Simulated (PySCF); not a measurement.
# RuCl4+: ligand-field states, part 3 of 3

PySCF 2.14.0. Atoms count from 0.

## 8. Ligand-field states: state-averaged CASSCF (angle to the S4 axis at 80°)

What the job is given:

```
{"job": {"kind": "lf", "basis": {"metal": "x2c-TZVPall", "ligand": "x2c-SVPall"}, "nevpt": true, "reuse": true}, "charge": 1, "metal": "Ru", "open_shell": "d3"}
Ru     0.000000     0.000000     0.000000
Cl     1.500665     1.500665     0.374212
Cl    -1.500665    -1.500665     0.374212
Cl    -1.500665     1.500665    -0.374212
Cl     1.500665    -1.500665    -0.374212
```

With the program's defaults for keys left out, this is: state-averaged CASSCF of the metal d shell, SC-NEVPT2 on the averaged canonical orbitals, state-interaction spin-orbit coupling.

Standard output:

```text
basis functions 135, electrons 111, active (3e, 5o)
start from the orbitals of the previous structure
stage 1: DIIS on the effective Fock matrix, level shift 0.30
cycle   1  E = -6368.0338196905  dE = -6.368e+03  max|g| = 9.496e+00
cycle   2  E = -6369.6203538516  dE = -1.587e+00  max|g| = 5.084e-01
cycle   3  E = -6370.1900542010  dE = -5.697e-01  max|g| = 5.994e-01
cycle   4  E = -6369.9926036989  dE =  1.975e-01  max|g| = 1.664e-01
cycle   5  E = -6370.0289658990  dE = -3.636e-02  max|g| = 2.442e-01
cycle   6  E = -6370.1082055623  dE = -7.924e-02  max|g| = 3.038e-01
cycle   7  E = -6370.1636358719  dE = -5.543e-02  max|g| = 3.796e-01
cycle   8  E = -6370.1650345442  dE = -1.399e-03  max|g| = 4.700e-01
cycle   9  E = -6370.1276312187  dE =  3.740e-02  max|g| = 5.675e-01
cycle  10  E = -6370.0814104618  dE =  4.622e-02  max|g| = 6.336e-01
...
cycle  48  E = -6370.4685414768  dE = -2.857e-05  max|g| = 1.872e-03
cycle  49  E = -6370.4685534147  dE = -1.194e-05  max|g| = 8.492e-04
cycle  50  E = -6370.4685562066  dE = -2.792e-06  max|g| = 3.269e-04
cycle  51  E = -6370.4685571757  dE = -9.691e-07  max|g| = 1.533e-04
cycle  52  E = -6370.4685574716  dE = -2.959e-07  max|g| = 6.345e-05
cycle  53  E = -6370.4685575490  dE = -7.744e-08  max|g| = 5.079e-05
cycle  54  E = -6370.4685575861  dE = -3.708e-08  max|g| = 3.042e-05
cycle  55  E = -6370.4685575953  dE = -9.200e-09  max|g| = 1.493e-05
cycle  56  E = -6370.4685575986  dE = -3.238e-09  max|g| = 1.656e-05
cycle  57  E = -6370.4685575992  dE = -6.703e-10  max|g| = 1.561e-05
cycle  58  E = -6370.4685575997  dE = -4.675e-10  max|g| = 5.911e-06
converged average energy = -6370.4685575997

 mult deg   label        CASSCF/cm-1   NEVPT2/cm-1
   2   1   2B1                 0.0           0.0
   4   2   4E              -6470.3        6486.0
   2   1   2A1              2181.1        8968.2
   2   2   2E               1386.3       11504.0
   2   2   2E               5924.7       12907.5
   4   1   4A2             -3278.4       13146.3
   2   2   2E               2847.8       14238.2
   2   1   2B1              3289.2       16747.2
   2   1   2A2              4567.1       18641.9
   4   1   4B2               255.4       20577.7
   2   1   2B2             11363.7       22997.3
   2   1   2B2              7912.0       23413.6
   2   1   2A1              6238.1       23486.6
   2   1   2A1             16451.5       24115.0
   2   2   2E              11278.6       26427.3
   2   1   2A2             14570.3       28536.5
   2   2   2E              18740.0       30011.7
   2   1   2B1             19603.3       30658.1
   2   1   2B2             31696.5       34408.6
   4   1   4A2             25935.7       35222.4
   4   2   4E              26813.4       40376.7
   2   1   2A2             32729.4       41463.2
   2   1   2A2             36716.1       44092.6
   2   2   2E              35796.5       45941.1
   2   2   2E              37846.9       46955.3
   4   1   4B1             35877.5       51844.8
   4   2   4E              38793.5       51940.3
   2   1   2A2             43935.8       54292.1
   2   1   2B1             44964.2       56263.8
   2   2   2E              45238.8       56696.7
   2   2   2E              47816.4       57313.9
   2   1   2A1             50828.7       57848.1
   2   1   2B2             48652.0       57868.2
   2   1   2B2             59312.1       62010.3
   2   1   2A1             67819.7       74691.9
   2   2   2E              81947.5       86151.8
   2   1   2B1             84188.1       88437.3

spin-orbit levels / cm-1
      0.00  x2  2B1 0.97
   6451.70  x2  4E 0.98
   6592.99  x2  4E 0.98
   6634.39  x2  4E 0.94 2A1 0.04
   6859.25  x2  4E 0.98
   9223.36  x2  2A1 0.92 4E 0.06
  11528.37  x2  2E 0.95
  11672.06  x2  2E 0.92 4A2 0.06
  12703.37  x2  2E 0.46 4A2 0.45 2E 0.04
  12752.22  x2  2E 0.73 4A2 0.21
  13495.40  x2  4A2 0.68 2E 0.23 2E 0.07
  13521.37  x2  2E 0.45 2E 0.28 4A2 0.22
  14658.06  x2  2E 0.90 4A2 0.08
  14666.23  x2  2E 0.65 4A2 0.26 2E 0.07
  16989.73  x2  2B1 0.98
  18921.35  x2  2A2 0.99
  20853.00  x2  4B2 0.99
  20875.96  x2  4B2 0.98
  23196.60  x2  2B2 0.96
  23680.41  x2  2B2 0.98
  23705.70  x2  2A1 0.98
  24384.60  x2  2A1 0.97
  26637.43  x2  2E 0.96
  26756.11  x2  2E 0.97
  28627.57  x2  2A2 0.90 2E 0.09
  30365.69  x2  2E 0.88 2B1 0.11
  30508.64  x2  2E 0.88 2A2 0.09
  31095.49  x2  2B1 0.87 2E 0.11
  34499.54  x2  2B2 0.97
  35349.74  x2  4A2 0.98
```

Run time: 18 s. Hardware: 1 thread of Arm Neoverse V2, shared host; peak memory 0.35 GiB.

Warnings kept with the result: an active orbital is not mainly the metal shell.

An active orbital is only 53 % metal, under the run's own bar for a metal shell, so levels, ζ, ground spin and magnetism of this run may not be those of the metal's shell and are not read here.

## 9. Ligand-field states: state-averaged CASSCF (angle to the S4 axis at 90°)

What the job is given:

```
{"job": {"kind": "lf", "basis": {"metal": "x2c-TZVPall", "ligand": "x2c-SVPall"}, "nevpt": true, "reuse": true}, "charge": 1, "metal": "Ru", "open_shell": "d3"}
Ru     0.000000     0.000000     0.000000
Cl     1.523815     1.523815     0.000000
Cl    -1.523815    -1.523815     0.000000
Cl    -1.523815     1.523815     0.000000
Cl     1.523815    -1.523815     0.000000
```

Method: state-averaged CASSCF of the metal d shell, SC-NEVPT2 on the averaged canonical orbitals, state-interaction spin-orbit coupling.

Standard output:

```text
basis functions 135, electrons 111, active (3e, 5o)
start from the orbitals of the previous structure
stage 1: DIIS on the effective Fock matrix, level shift 0.30
cycle   1  E = -6366.4872173533  dE = -6.366e+03  max|g| = 1.517e+01
cycle   2  E = -6369.3643015000  dE = -2.877e+00  max|g| = 6.712e-01
cycle   3  E = -6369.9273616495  dE = -5.631e-01  max|g| = 7.635e-01
cycle   4  E = -6369.9492281563  dE = -2.187e-02  max|g| = 1.583e-01
cycle   5  E = -6370.0280358658  dE = -7.881e-02  max|g| = 4.081e-01
cycle   6  E = -6370.0844462006  dE = -5.641e-02  max|g| = 5.108e-01
cycle   7  E = -6370.0767883643  dE =  7.658e-03  max|g| = 5.917e-01
cycle   8  E = -6370.0128919398  dE =  6.390e-02  max|g| = 7.050e-01
cycle   9  E = -6369.9165368527  dE =  9.636e-02  max|g| = 7.960e-01
cycle  10  E = -6369.8132273922  dE =  1.033e-01  max|g| = 8.953e-01
...
cycle  79  E = -6370.4121062985  dE = -2.373e-07  max|g| = 1.369e-04
cycle  80  E = -6370.4121064605  dE = -1.619e-07  max|g| = 8.145e-05
cycle  81  E = -6370.4121065297  dE = -6.928e-08  max|g| = 5.251e-05
cycle  82  E = -6370.4121065591  dE = -2.938e-08  max|g| = 4.072e-05
cycle  83  E = -6370.4121065755  dE = -1.639e-08  max|g| = 3.645e-05
cycle  84  E = -6370.4121065879  dE = -1.237e-08  max|g| = 3.751e-05
cycle  85  E = -6370.4121065981  dE = -1.023e-08  max|g| = 3.368e-05
cycle  86  E = -6370.4121066062  dE = -8.122e-09  max|g| = 1.862e-05
cycle  87  E = -6370.4121066122  dE = -5.929e-09  max|g| = 1.229e-05
cycle  88  E = -6370.4121066141  dE = -1.902e-09  max|g| = 1.590e-05
cycle  89  E = -6370.4121066157  dE = -1.686e-09  max|g| = 9.287e-06
converged average energy = -6370.4121066157

 mult deg   label        CASSCF/cm-1   NEVPT2/cm-1
   2   1   2B1g                0.0           0.0
   2   1   2B2g           -43254.6        9420.1
   2   2   2Eg            -42245.1       68806.8
   4   1   4B1g           -66797.3      106184.4
   2   2   2Eg            -58748.2      106673.5
   2   2   2Eg            -45876.6      106736.8
   4   2   4Eg            -84125.5      114287.7
   4   1   4A2g           -81145.0      115704.8
   2   1   2A2g           -79952.3      115795.6
   2   1   2B1g           -55783.2      116713.2
   2   2   2Eg            -79155.1      117034.1
   2   1   2A1g           -54955.2      117104.5
   2   1   2G             -51432.7      117972.6
   2   1   2B2g           -44947.6      118249.8
   2   2   2Eg            -71318.8      119862.2
   2   1   2A1g           -74474.5      119994.8
   2   1   2B2g           -72459.5      122114.0
   2   1   2B1g           -70891.8      123274.5
   2   1   2D             -61484.2      128471.5
   4   1   4B2g           -37304.6      143731.5
   4   2   4Eg            -36547.4      145537.4
   2   2   2Eg            -44358.5      146664.2
   4   1   4A2g           -45296.3      146839.1
   4   2   4Eg            -46606.1      148011.6
   2   1   2A2g           -41079.0      149952.4
   2   1   2A2g           -33933.7      151669.8
   2   2   2Eg            -29367.7      151875.0
   2   2   2Eg            -39101.5      152120.0
   2   1   2B1g           -27371.6      152392.2
   2   1   2B2g           -27550.1      152428.6
   2   1   2A1g           -23714.8      153109.7
   2   1   2A2g           -25849.4      153947.3
   2   2   2Eg            -25141.5      154961.9
   2   1   2B1g           -13281.7      158312.5
   2   1   2A1g             -300.0      182415.2
   2   2   2Eg              2440.2      189850.7
   2   1   2B2g             5759.0      193786.8

spin-orbit levels / cm-1
      0.00  x2  2B1g 0.99
   9530.91  x2  2B2g 0.99
  68532.94  x2  2Eg 1.00
  69179.64  x2  2Eg 1.00
 105498.96  x2  4B1g 0.51 2Eg 0.31 2Eg 0.18
 105916.61  x2  4B1g 0.71 2Eg 0.28
 106560.75  x2  2Eg 0.51 2Eg 0.31 4B1g 0.18
 106635.43  x2  2Eg 0.69 4B1g 0.24 2Eg 0.06
 107330.82  x2  2Eg 0.69 2Eg 0.21 4B1g 0.10
 107363.18  x2  2Eg 0.75 4B1g 0.24
 113776.74  x2  4Eg 0.99
 113986.07  x2  4Eg 0.92 4A2g 0.06
 114192.37  x2  4Eg 0.84 4A2g 0.12
 114564.07  x2  4Eg 0.84 2A2g 0.09 4A2g 0.04
 115714.55  x2  2A2g 0.74 4Eg 0.13 2Eg 0.11
 115783.22  x2  4A2g 0.92 4Eg 0.05
 115931.71  x2  4A2g 0.80 4Eg 0.16
 116602.31  x2  2B1g 0.91 2B2g 0.07
 117096.25  x2  2Eg 0.94
 117164.11  x2  2A1g 0.96
 117248.03  x2  2Eg 0.80 2A2g 0.13 2G 0.04
 118117.53  x2  2G 0.92
 118509.48  x2  2B2g 0.92 2B1g 0.07
 119652.20  x2  2Eg 0.95
 119982.17  x2  2A1g 0.65 2Eg 0.33
 120412.98  x2  2Eg 0.65 2A1g 0.33
 122247.85  x2  2B2g 0.98
 123395.90  x2  2B1g 0.99
 128643.39  x2  2D 0.99
 143606.75  x2  4B2g 0.93 4Eg 0.06
```

It took 26 s on 1 thread of Arm Neoverse V2, shared host; peak memory 0.34 GiB.

Warnings kept with the result: an active orbital is not mainly the metal shell.

An active orbital is only 0 % metal, under the run's own bar for a metal shell, so levels, ζ, ground spin and magnetism of this run may not be those of the metal's shell and are not read here.

## 10. Results

This closing draws on all 3 parts.

| quantity | value |
| --- | --- |
| ligand-field states | no level gives a usable value |

**Reading.** Steps 2, 3, 4, 5, 6, 7, 8, 9 are set aside: its active space failed the test for the metal's shell.
